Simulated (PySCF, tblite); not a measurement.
# C4H12BBrSi: geometry, infrared bands and NMR shifts

What infrared bands and NMR shifts should C4H12BBrSi (`CBCCC[SiH2]Br`) show?

Programs: tblite 0.8.0 and PySCF 2.14.0, with density-fitted response routines of our own. Each step states its level of theory. These are calculated values for one molecule in the gas phase, unless marked as measured. Atoms count from 0, in the outputs and in this text.

## Step 1: The starting structure

19 atoms, charge 0, multiplicity 1; geometry from: force field or distance geometry start.

Bonds of the start (Å): C0–B1 1.58, B1–C2 1.61, C2–C3 1.49, C3–C4 1.48, C4–Si5 1.84, Si5–Br6 2.26, C0–H7 1.11, C0–H8 1.13, C0–H9 1.11, B1–H10 1.19, C2–H11 1.12, C2–H12 1.12, C3–H13 1.11, C3–H14 1.13, C4–H15 1.12, C4–H16 1.11, Si5–H17 1.47, Si5–H18 1.49.

## Step 2: Geometry optimisation with GFN2-xTB

The job: settings as JSON, then the geometry in Å.

```
{"job": {"kind": "relax", "xc": "GFN2-xTB", "basis": "xTB"}, "charge": 0, "multiplicity": 1}
C     -2.595600     1.213800     0.322600
B     -1.264500     0.559200    -0.212200
C     -0.489600    -0.390200     0.825500
C      0.300200    -1.448500     0.136200
C      1.313600    -0.803500    -0.726500
Si     2.406400     0.255500     0.309400
Br     2.084000     2.448800    -0.140100
H     -2.911800     0.662300     1.233400
H     -2.327600     2.278900     0.576100
H     -3.400200     1.276400    -0.444600
H     -1.193600     0.268500    -1.365500
H     -1.286100    -0.808000     1.499000
H      0.179300     0.270900     1.431200
H     -0.393600    -2.138600    -0.381900
H      0.844900    -2.020000     0.940500
H      0.808100    -0.110100    -1.449800
H      1.877900    -1.503900    -1.381300
H      2.186200     0.050900     1.743500
H      3.852200    -0.053100     0.107100
```

Started as:

```sh
> OMP_NUM_THREADS=1 python probes_run.py task.json out
```

This one command runs all jobs of the session in turn.

Output:

```text
step      E/eV     max force
  0    -591.44689    2.488
  1    -591.73418    1.387
  2    -591.83761    0.932
  3    -591.91576    0.600
  4    -591.95768    0.487
  5    -591.99866    0.449
  6    -592.03184    0.400
  7    -592.06604    0.437
  8    -592.09891    0.429
  9    -592.13005    0.490
 10    -592.15621    0.448
 11    -592.17643    0.302
 12    -592.19144    0.283
 13    -592.20334    0.236
 14    -592.21180    0.159
 15    -592.21689    0.162
 16    -592.22074    0.127
 17    -592.22428    0.139
 18    -592.22727    0.105
 19    -592.22953    0.079
 20    -592.23117    0.088
 21    -592.23256    0.076
 22    -592.23386    0.087
 23    -592.23506    0.095
 24    -592.23627    0.086
 25    -592.23768    0.103
 26    -592.23922    0.101
 27    -592.24051    0.070
 28    -592.24136    0.060
 29    -592.24204    0.059
 30    -592.24284    0.077
 31    -592.24389    0.083
 32    -592.24496    0.083
 33    -592.24571    0.062
 34    -592.24612    0.045
 35    -592.24637    0.042
 36    -592.24662    0.043
 37    -592.24692    0.049
 38    -592.24726    0.047
 39    -592.24761    0.041
 40    -592.24796    0.053
 41    -592.24832    0.054
 42    -592.24879    0.069
 43    -592.24943    0.095
 44    -592.25031    0.105
 45    -592.25144    0.090
 46    -592.25290    0.107
 47    -592.25484    0.114
 48    -592.25719    0.115
 49    -592.25953    0.124
 50    -592.26186    0.112
 51    -592.26372    0.148
 52    -592.26574    0.163
 53    -592.26765    0.131
 54    -592.27091    0.093
 55    -592.27292    0.087
 56    -592.27558    0.090
 57    -592.27752    0.106
 58    -592.27916    0.104
 59    -592.28081    0.103
 60    -592.28190    0.076
 61    -592.28311    0.088
 62    -592.28379    0.104
 63    -592.28552    0.113
 64    -592.28701    0.082
 65    -592.28819    0.073
 66    -592.28887    0.067
 67    -592.28944    0.064
 68    -592.29007    0.055
 69    -592.29076    0.055
 70    -592.29132    0.059
 71    -592.29193    0.065
 72    -592.29266    0.069
 73    -592.29334    0.066
 74    -592.29392    0.062
 75    -592.29442    0.055
 76    -592.29489    0.053
 77    -592.29535    0.054
 78    -592.29584    0.055
 79    -592.29637    0.054
 80    -592.29691    0.050
 81    -592.29745    0.055
 82    -592.29794    0.051
 83    -592.29843    0.047
 84    -592.29885    0.041
 85    -592.29923    0.046
 86    -592.29961    0.054
 87    -592.30018    0.059
 88    -592.30106    0.077
 89    -592.30219    0.086
 90    -592.30317    0.065
 91    -592.30387    0.050
 92    -592.30445    0.049
 93    -592.30502    0.056
 94    -592.30554    0.062
 95    -592.30605    0.064
 96    -592.30656    0.058
 97    -592.30719    0.057
 98    -592.30797    0.068
 99    -592.30886    0.064
100    -592.30962    0.059
101    -592.31021    0.052
102    -592.31071    0.053
103    -592.31144    0.071
104    -592.31240    0.083
105    -592.31339    0.098
106    -592.31398    0.047
107    -592.31439    0.047
108    -592.31466    0.046
109    -592.31506    0.040
110    -592.31529    0.024
111    -592.31541    0.031
112    -592.31547    0.016
113    -592.31552    0.013
114    -592.31557    0.010
115    -592.31559    0.011
116    -592.31562    0.012
117    -592.31564    0.013
118    -592.31567    0.009
```

Relaxation path: (not every step is listed)

```
step  energy from step 0 (eV)  largest force (eV/Å)
   0                   0.0000                2.4879
   1                  -0.2873                1.3872
   2                  -0.3907                0.9319
   3                  -0.4689                0.5999
   4                  -0.5108                0.4867
   5                  -0.5518                0.4493
   6                  -0.5849                0.4003
   7                  -0.6191                0.4367
   8                  -0.6520                0.4287
  18                  -0.7804                0.1051
  28                  -0.7945                0.0604
  38                  -0.8004                0.0472
  48                  -0.8103                0.1149
  58                  -0.8323                0.1040
  68                  -0.8432                0.0552
  78                  -0.8489                0.0553
  88                  -0.8542                0.0766
  98                  -0.8611                0.0679
 108                  -0.8678                0.0464
 113                  -0.8686                0.0130
 114                  -0.8687                0.0105
 115                  -0.8687                0.0114
 116                  -0.8687                0.0116
 117                  -0.8687                0.0128
 118                  -0.8688                0.0092
```

Distances of close pairs at the start and the end, largest changes first:

```
   bond  before (Å)  after (Å)  change (Å)
 C4–Si5       1.841      1.894      +0.053
  C3–C4       1.479      1.529      +0.050
  C2–C3       1.490      1.531      +0.041
Si5–Br6       2.262      2.223      -0.039
  C0–H8       1.127      1.092      -0.035
Si5–H18       1.492      1.458      -0.034
 C3–H14       1.127      1.095      -0.032
 C4–H15       1.122      1.093      -0.029
```

The next job starts from the end point, and lists it.

## Step 3: Harmonic vibrations with GFN2-xTB

The job: settings as JSON, then the geometry in Å.

```
{"job": {"kind": "ir", "xc": "GFN2-xTB", "basis": "xTB"}, "charge": 0, "multiplicity": 1}
C     -2.285450     1.488191     0.280943
B     -1.617385     0.162047    -0.212599
C     -0.726194    -0.691689     0.773982
C      0.337591    -1.579302     0.122590
C      1.357606    -0.764198    -0.673609
Si     2.396758     0.421007     0.376415
Br     1.502633     2.456355     0.343515
H     -2.372830     1.569805     1.361426
H     -1.645263     2.314950    -0.034763
H     -3.261391     1.677434    -0.160071
H     -1.780783    -0.206261    -1.315600
H     -1.418511    -1.342207     1.322108
H     -0.257267    -0.066674     1.540268
H     -0.150679    -2.287401    -0.552305
H      0.861366    -2.164288     0.885975
H      0.828786    -0.209157    -1.452745
H      2.034744    -1.452873    -1.185152
H      2.458598     0.064334     1.788024
H      3.727866     0.619177    -0.185538
```

Output:

```text
mode    cm-1     km/mol
  1      41.6      5.88
  2      52.8      1.12
  3      69.0      0.17
  4     115.1      0.17
  5     135.0     15.88
  6     190.4      3.54
  7     196.1      0.38
  8     261.9      0.00
  9     329.2      2.73
 10     407.1      9.67
 11     431.7     15.88
 12     499.8     80.93
 13     539.7      3.46
 14     606.6      5.93
 15     663.9      9.81
 16     699.6    148.54
 17     724.4     87.06
 18     776.3    197.38
 19     784.3    229.69
 20     810.7    141.38
 21     868.5    208.44
 22     905.0     17.16
 23     970.5     36.42
 24    1005.0      5.53
 25    1023.6     28.18
 26    1093.0     22.02
 27    1119.5     25.59
 28    1130.8     17.54
 29    1169.1    107.91
 30    1235.1     10.66
 31    1301.0      8.53
 32    1330.3     17.32
 33    1349.0      3.62
 34    1382.2     40.61
 35    1462.7     13.83
 36    1470.0      6.38
 37    1471.3      4.25
 38    1491.0      1.66
 39    1507.9      0.69
 40    2303.2    341.14
 41    2322.1    146.40
 42    2605.5    120.83
 43    2920.6     47.23
 44    2930.3     32.13
 45    2951.3     42.74
 46    2953.8     52.71
 47    2963.9     71.00
 48    2970.7     43.38
 49    2985.6     14.98
 50    3032.8     35.26
 51    3039.6     27.08
```

Which atoms move in the most intense modes:

```
cm⁻¹  km/mol                        atoms
 700   148.5  H18 32 %, H17 28 %, C4 20 %
 776   197.4  H18 14 %, C4 13 %, Si5 10 %
 784   229.7           H17 46 %, H18 41 %
 811   141.4            H9 20 %, H16 10 %
 868   208.4   B1 25 %, H10 22 %, C2 13 %
2303   341.1           H18 65 %, H17 30 %
2322   146.4           H17 66 %, H18 32 %
2606   120.8                     H10 92 %
```

## Step 4: Shielding tensors: PBE0/pcSseg-1

Same as in step 3 but for these lines:

```diff
@@ -1,2 +1,2 @@
-{"job": {"kind": "ir", "xc": "GFN2-xTB", "basis": "xTB"}, "charge": 0, "multiplicity": 1}
+{"job": {"kind": "nmr", "xc": "PBE0", "basis": "pcSseg-1"}, "charge": 0, "multiplicity": 1}
 C     -2.285450     1.488191     0.280943
```

With the program's defaults for keys left out, this is: GIAO PBE0/pcSseg-1 NMR shielding, non-relativistic, gas phase.

Output:

```text
coarse grid: 69312 points
cycle   1  E = -3047.1550384679  dE = -8.095e-01  |g| = 8.159e-01  |ddm| = 3.799e+00
cycle   2  E = -3047.1494880505  dE =  5.550e-03  |g| = 5.929e-01  |ddm| = 9.102e-01
cycle   3  E = -3047.2183865939  dE = -6.890e-02  |g| = 1.506e-01  |ddm| = 6.067e-01
cycle   4  E = -3047.2241210173  dE = -5.734e-03  |g| = 3.006e-02  |ddm| = 1.541e-01
cycle   5  E = -3047.2242964355  dE = -1.754e-04  |g| = 8.088e-03  |ddm| = 3.268e-02
cycle   6  E = -3047.2243131045  dE = -1.667e-05  |g| = 1.288e-03  |ddm| = 8.035e-03
cycle   7  E = -3047.2243133580  dE = -2.534e-07  |g| = 3.808e-04  |ddm| = 1.604e-03
final grid: 145504 points
cycle   8  E = -3047.2242756478  dE = -1.044e-07  |g| = 4.250e-04  |ddm| = 2.388e-03
cycle   9  E = -3047.2242756454  dE =  2.437e-09  |g| = 4.721e-04  |ddm| = 9.403e-04
cycle  10  E = -3047.2242756781  dE = -3.275e-08  |g| = 3.091e-05  |ddm| = 4.450e-04
cycle  11  E = -3047.2242756784  dE = -2.428e-10  |g| = 9.945e-06  |ddm| = 4.275e-05
converged SCF energy = -3047.2242756784

GIAO shielding tensors (ppm)
atom      isotropic    diamagn.    paramagn.     s11        s22        s33       span
  0 C      169.362     252.442     -83.080    142.358    175.160    190.567     48.208
  1 B        7.324     191.984    -184.660    -73.116    -26.127    121.215    194.331
  2 C      149.738     253.579    -103.841    123.569    157.320    168.325     44.756
  3 C      158.593     246.513     -87.921    155.047    158.744    161.987      6.940
  4 C      163.873     253.512     -89.639    156.655    163.888    171.077     14.422
  5 Si     357.170     877.930    -520.760    300.959    373.688    396.862     95.903
  6 Br    2728.880    3127.133    -398.253   2578.692   2712.849   2895.099    316.406
  7 H       30.454      31.146      -0.691     27.037     30.439     33.887      6.850
  8 H       30.543      31.166      -0.623     25.065     30.034     36.530     11.465
  9 H       30.366      28.689       1.677     26.369     27.860     36.869     10.501
 10 H       23.495      31.310      -7.815     15.850     25.698     28.937     13.087
 11 H       30.461      31.119      -0.659     24.672     29.795     36.915     12.242
 12 H       29.555      34.408      -4.853     26.027     30.950     31.687      5.660
 13 H       29.304      31.032      -1.728     24.293     27.493     36.126     11.833
 14 H       29.928      31.065      -1.137     25.934     28.076     35.773      9.839
 15 H       30.726      32.856      -2.130     27.858     29.807     34.514      6.656
 16 H       30.308      29.950       0.358     24.811     28.549     37.564     12.753
 17 H       26.516      28.661      -2.145     22.801     24.848     31.900      9.099
 18 H       26.485      27.414      -0.929     21.177     25.105     33.173     11.996
```

It took 89 s on 1 thread of Arm Neoverse N1, shared host; peak memory 1 GiB.

Shifts follow as δ = σ(reference) − σ, with reference shieldings (ppm) from runs at the same level and on the same kind of geometry: 1H TMS 31.72, 13C TMS 186.9, 29Si TMS 349.2, 11B BF3·OEt2 100.1, 79Br HBr 2622. The references are single molecules in the gas phase. Atoms listed in one row are averaged.

```
     atoms                              environment  σ (ppm)  δ (ppm)  δ scaled to CDCl3
        C2                      sp3 CH2 bonded to B    149.7     37.2               34.4
        C3                                  sp3 CH2    158.6     28.3               25.7
        C4                     sp3 CH2 bonded to Si    163.9     23.1               20.6
        C0                methyl carbon bonded to B    169.4     17.6               15.2
       H10        hydrogen on a boron bonded to 2 C    23.50     8.22                  –
  H17, H18    hydrogen on a silicon bonded to C, Br    26.50     5.22                  –
  H13, H14                   hydrogen on an sp3 CH2    29.62     2.10               2.09
  H11, H12       hydrogen on an sp3 CH2 bonded to B    30.01     1.71               1.72
H7, H8, H9  hydrogen on a methyl carbon bonded to B    30.45     1.26               1.30
  H15, H16      hydrogen on an sp3 CH2 bonded to Si    30.52     1.20               1.24
        B1                   boron bonded to 2 C, H      7.3     92.7                  –
       Si5             silicon bonded to C, Br, 2 H    357.2     -8.0                  –
       Br6                     bromine bonded to Si     2729     -107                  –
```

The scaled column applies a straight-line fit of computed shieldings to shifts measured in CDCl3, with any fitted terms for Cl, Br or S neighbours (root-mean-square error 0.16 ppm for H, 1.9 ppm for C).

Charges from the same density, by scheme (e):

```
atoms  Mulliken    IAO  Hirshfeld  ESP fit
   C0     -0.52  -0.58      -0.20    -0.80
   B1      0.31   0.21       0.18     0.57
   C2     -0.47  -0.40      -0.14    -0.26
   C3     -0.20  -0.23      -0.07    -0.12
   C4     -0.55  -0.54      -0.15     0.03
  Si5      0.71   0.72       0.34     0.18
  Br6     -0.39  -0.28      -0.10    -0.19
```

Mayer bond orders: C0–B1 1.06, B1–C2 0.98, C2–C3 1.04, C3–C4 1.04, C4–Si5 0.91, Si5–Br6 0.90.

The fields below are evaluated on a grid from the run's orbitals.

Frontier orbitals at PBE0/pcSseg-1, with the share of their density that lies nearest to each atom:

```
orbital  energy (eV)                                    lies on
   HOMO        -8.05                          Br6 61 %; C4 11 %
   LUMO        -0.84  B1 49 %; H10 14 %; H8, H11 about 7 % each
```

ELF in a plane through or near 7 of the atoms.

Values, 10 rows by 14 columns:
```
0.00 0.00 0.00 0.00 0.00 0.00 0.01 0.00 0.00 0.00 0.00 0.00 0.00 0.00
0.00 0.00 0.00 0.00 0.02 0.60 0.72 0.37 0.05 0.00 0.00 0.00 0.00 0.00
0.00 0.00 0.17 0.51 0.04 0.78 0.72 0.72 0.36 0.00 0.01 0.00 0.00 0.00
0.00 0.00 0.98 1.00 0.85 0.74 0.52 0.84 0.05 0.93 0.66 0.05 0.00 0.00
0.00 0.00 0.47 0.80 0.09 0.21 0.18 0.02 0.12 0.66 0.42 0.89 0.29 0.00
0.00 0.00 0.00 0.02 0.38 0.67 0.39 0.59 0.41 0.63 0.57 0.86 0.22 0.00
0.00 0.00 0.00 0.02 0.05 0.46 0.26 0.34 0.45 0.09 0.02 0.01 0.00 0.00
0.00 0.00 0.00 0.00 0.01 0.39 0.99 0.27 0.01 0.00 0.00 0.00 0.00 0.00
0.00 0.00 0.00 0.00 0.00 0.02 0.18 0.01 0.00 0.00 0.00 0.00 0.00 0.00
0.00 0.00 0.00 0.00 0.00 0.00 0.00 0.00 0.00 0.00 0.00 0.00 0.00 0.00
```
The map spans 12.4 Å across and 10.9 Å up, centred on the molecule. Atoms in the plane (x, y in Å): C0 (2.7, 0.6), B1 (1.6, -0.5), C3 (-0.9, -1.4), Si5 (-2.1, 1.2), Br6 (-0.6, 2.8), H13 (-0.7, -2.3), H18 (-3.3, 1.8).

log10 of the density (e/Å³) in the same plane.

Ten even steps from '0' (-4.0) to '9' (2.0):
```
0000000000111111100000000000
0000000012333332100000000000
0000000123445543210000000000
0000112234566654321000000000
0001233345679965432221100000
0012344555679965433332210000
0013456666666665445544321000
0013456668655544456665432100
0012345567655444456776543100
0001234456665445566776643100
0000123456665556676655543100
0000123456676666665544321000
0000012345677655554332210000
0000001234567654433221000000
0000000123456543222100000000
0000000012344432211000000000
0000000001223221000000000000
0000000000011100000000000000
0000000000000000000000000000
0000000000000000000000000000
```
The map spans 12.4 Å across and 10.9 Å up, centred on the molecule. Atoms in the plane (x, y in Å): C0 (2.7, 0.6), B1 (1.6, -0.5), C3 (-0.9, -1.4), Si5 (-2.1, 1.2), Br6 (-0.6, 2.8), H13 (-0.7, -2.3), H18 (-3.3, 1.8).

On the surface of density 0.002 e/bohr³ the electrostatic potential runs from -0.59 V near Br6 to 1.25 V near H17.

## Step 5: Results

| quantity | value |
| --- | --- |
| strongest single infrared mode (GFN2-xTB) | 2303 cm⁻¹, 341 km/mol |
| zero-point energy (GFN2-xTB) | 93.8 kcal/mol |
| 13C shifts against TMS (PBE0/pcSseg-1) | 37.2, 28.3, 23.1, 17.6 ppm |
| 1H shifts against TMS (PBE0/pcSseg-1, means over atoms taken as alike) | 8.22, 5.22, 2.10, 1.71, 1.26, 1.20 ppm |
| 11B shifts against BF3·OEt2 (PBE0/pcSseg-1) | 92.7 ppm |
| 29Si shifts against TMS (PBE0/pcSseg-1) | -8.0 ppm |
| 79Br shifts against HBr (PBE0/pcSseg-1) | -107 ppm |
| surface potential, least and greatest | -0.59 V and 1.25 V |

The optimisation took 118 steps and gained 0.869 eV; among the close pairs (by a distance rule), C4–Si5 changed most, from 1.841 to 1.894 Å. All 51 modes are real, so the xTB geometry is a minimum. The strongest single mode, at 2303 cm⁻¹, moves mainly H18. GFN2-xTB is a fitted tight-binding method: band positions and strengths are rough. Its intensities can rank the bands wrongly. At PBE0/pcSseg-1: The largest span, 316 ppm, is at Br6, where the paramagnetic term is -398 ppm. At PBE0/pcSseg-1, counted by nearest atom on the grid, the HOMO lies on Br6 61 %; C4 11 %, the LUMO on B1 49 %; H10 14 %. Spin-orbit coupling is left out, which matters for shieldings and couplings at and beside the heavy atoms.
